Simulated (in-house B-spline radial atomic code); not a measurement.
# Es⁶⁶⁺: symmetry-violating constants of one valence electron

How strongly does Es⁶⁶⁺ (core [Ar] 3d10 4s2 4p1/2^2) respond to a weak charge, an electron EDM and a larger nucleus? Each constant is a sum over states, at Dirac-Hartree-Fock, with RPA, and on Brueckner orbitals.

Program: an in-house B-spline radial atomic code, version 1. Level of theory: Dirac-Hartree-Fock, RPA and Brueckner orbitals, sums over states, B-spline basis. These are calculated values, not measurements, unless marked.

## 1. What is computed

```
element     : einsteinium (Z = 99)
charge      : +66
closed core : [Ar] 3d10 4s2 4p1/2^2
nucleus     : mass number 252, rms radius 5.850 fm
note        : closed in jj coupling only
```

## 2. The run

Settings:

```ini
basis_form = 2
Z = 99
core_configuration = [Ar] 3d10 4s2 4p-2
rms_radius = 5.850476623640732
mass_number = 252
speed_of_light = 137.035999084
box_radius = 1.045
lmax = 6
intervals = 53
virtual_cutoff = 19602.0
```

Run with:

```bash
python run_mb.py task.json out
```

task.json holds these settings.

From the run's result record (rounded, not every field):

```text
{
  "status": "converged",
  "levels_used [hartree]": {
    "5s1/2": [-116.574, -116.6208],
    "6s1/2": [-75.9821, -76.0054],
    "7s1/2": [-40.78098, -40.80525],
    "5p1/2": [-113.4736, -113.5223],
    "6p1/2": [-74.20094, -74.22589],
    "7p1/2": [-39.61971, -39.64614],
    "4p3/2": [-173.1006, -173.1951],
    "5p3/2": [-105.3237, -105.3651],
    "6p3/2": [-68.82885, -68.8539],
    "4d3/2": [-163.9554, -164.0657],
    "5d3/2": [-100.8508, -100.8992],
    "6d3/2": [-66.35335, -66.38286],
    "4d5/2": [-160.0259, -160.1949],
    "5d5/2": [-99.17097, -99.21972],
    "6d5/2": [-65.1537, -65.18281]
  },
  "lowest_core_excitation [hartree]": 17.3304
}
```

Run time: 30 s. Hardware: 1 thread of Arm Neoverse N1, shared host; peak memory 0.21 GiB.

States that the finite box pushes up (6d5/2, 7p1/2, 7s1/2) are left out of the tables; the next lower states can be squeezed a little too.

Valence levels (eV):

```csv
state,DHF,Brueckner,shift
5s1/2,-3172.14,-3173.41,-1.27
6s1/2,-2067.58,-2068.21,-0.634
5p1/2,-3087.77,-3089.10,-1.33
6p1/2,-2019.11,-2019.79,-0.679
4p3/2,-4710.31,-4712.88,-2.57
5p3/2,-2866.00,-2867.13,-1.13
6p3/2,-1872.93,-1873.61,-0.682
4d3/2,-4461.45,-4464.46,-3.00
5d3/2,-2744.29,-2745.61,-1.32
```

## 3. Parity-violating amplitudes

In the record:

```text
{
  "pnc": [
    ["6s1/2", "5s1/2", 0.069337, 0.068461, 0.068548],
    ["4d3/2", "5s1/2", 0.15977, 0.16282, 0.16306],
    ["6p1/2", "5p1/2", 0.048505, 0.046974, 0.047122],
    ["4p3/2", "5p1/2", 0.13614, 0.13618, 0.1365],
    ["7s1/2", "5s1/2", 0.083179, 0.084317, 0.084555]
  ]
}
```

Size of E1 per unit weak charge (10⁻¹¹ e bohr):

```csv
pair of states,DHF,RPA,Brueckner + RPA
6s1/2 – 5s1/2,0.06934,0.06846,0.06855
4d3/2 – 5s1/2,0.1598,0.1628,0.1631
6p1/2 – 5p1/2,0.04850,0.04697,0.04712
4p3/2 – 5p1/2,0.1361,0.1362,0.1365
```

## 4. T-violating constants

The record's fields for this part:

```text
{
  "edm": [
    ["5s1/2", 968.54, 950.91, 952.96, -7.1203, -6.9921, -7.0072],
    ["6s1/2", 1525.7, 1536.9, 1539.9, -11.223, -11.308, -11.33],
    ["5p1/2", -996.53, -980.06, -982.15, 7.3265, 7.2069, 7.2223],
    ["6p1/2", -1542.8, -1554.5, -1557.6, 11.35, 11.438, 11.461]
  ]
}
```

Enhancement factor of the electron EDM:

```csv
state,DHF,RPA,Brueckner + RPA
5s1/2,968.5,950.9,953.0
6s1/2,1526,1537,1540
5p1/2,-996.5,-980.1,-982.1
6p1/2,-1543,-1554,-1558
```

## 5. Response to the nuclear radius

The record's fields for this part:

```text
{
  "field_shift [state, GHz/fm^2 (three levels)]": [
    ["5s1/2", 13362.0, 13120.0, 13144.0],
    ["6s1/2", 8363.0, 8187.2, 8196.7],
    ["5p1/2", 2166.8, 1499.7, 1503.0],
    ["6p1/2", 1385.2, 966.98, 968.39],
    ["4p3/2", 0.077918, -1285.9, -1287.6],
    ["5p3/2", 0.037591, -485.63, -486.46],
    ["4d3/2", 0.0011093, -1159.7, -1161.4],
    ["5d3/2", 0.00059323, -474.15, -474.92],
    ["4d5/2", 2.2813e-08, -1066.2, -1067.8],
    ["5d5/2", 1.3425e-08, -435.29, -435.66]
  ]
}
```

Field-shift constants (GHz/fm²):

```csv
state,DHF,RPA,Brueckner + RPA
5s1/2,13362,13120,13144
6s1/2,8363,8187,8197
5p1/2,2167,1500,1503
6p1/2,1385,967.0,968.4
4p3/2,0.07792,-1286,-1288
5p3/2,0.03759,-485.6,-486.5
4d3/2,0.001109,-1160,-1161
5d3/2,0.0005932,-474.1,-474.9
```

## 6. Summary of results

```
                               quantity                   value
E1 (6s1/2 – 5s1/2) per unit weak charge  0.06855 × 10⁻¹¹ e bohr
                 EDM enhancement, 5s1/2                   953.0
 atomic EDM per C_SP and nucleon, 5s1/2     -7.007 × 10⁻²⁰ e cm
                     field shift, 5s1/2           13144 GHz/fm²
```

What this shows: For 6s1/2 – 5s1/2 core polarisation (RPA) moves the amplitude by -1.3 % and the Brueckner orbitals by a further +0.13 %. The EDM enhancement of 5s1/2 is 953, so in that state the EDM exceeds the electron's own. It is not the lowest valence state computed (4p3/2). These effects come from s and p1/2 electrons at the nucleus and grow steeply with Z. 4p3/2 has no density at the nucleus, so its DHF field shift is near zero; the RPA value, -1286 GHz/fm², comes from the core's response and has the opposite sign to that of the s states. Breit, QED, the neutron skin and higher orders are left out.
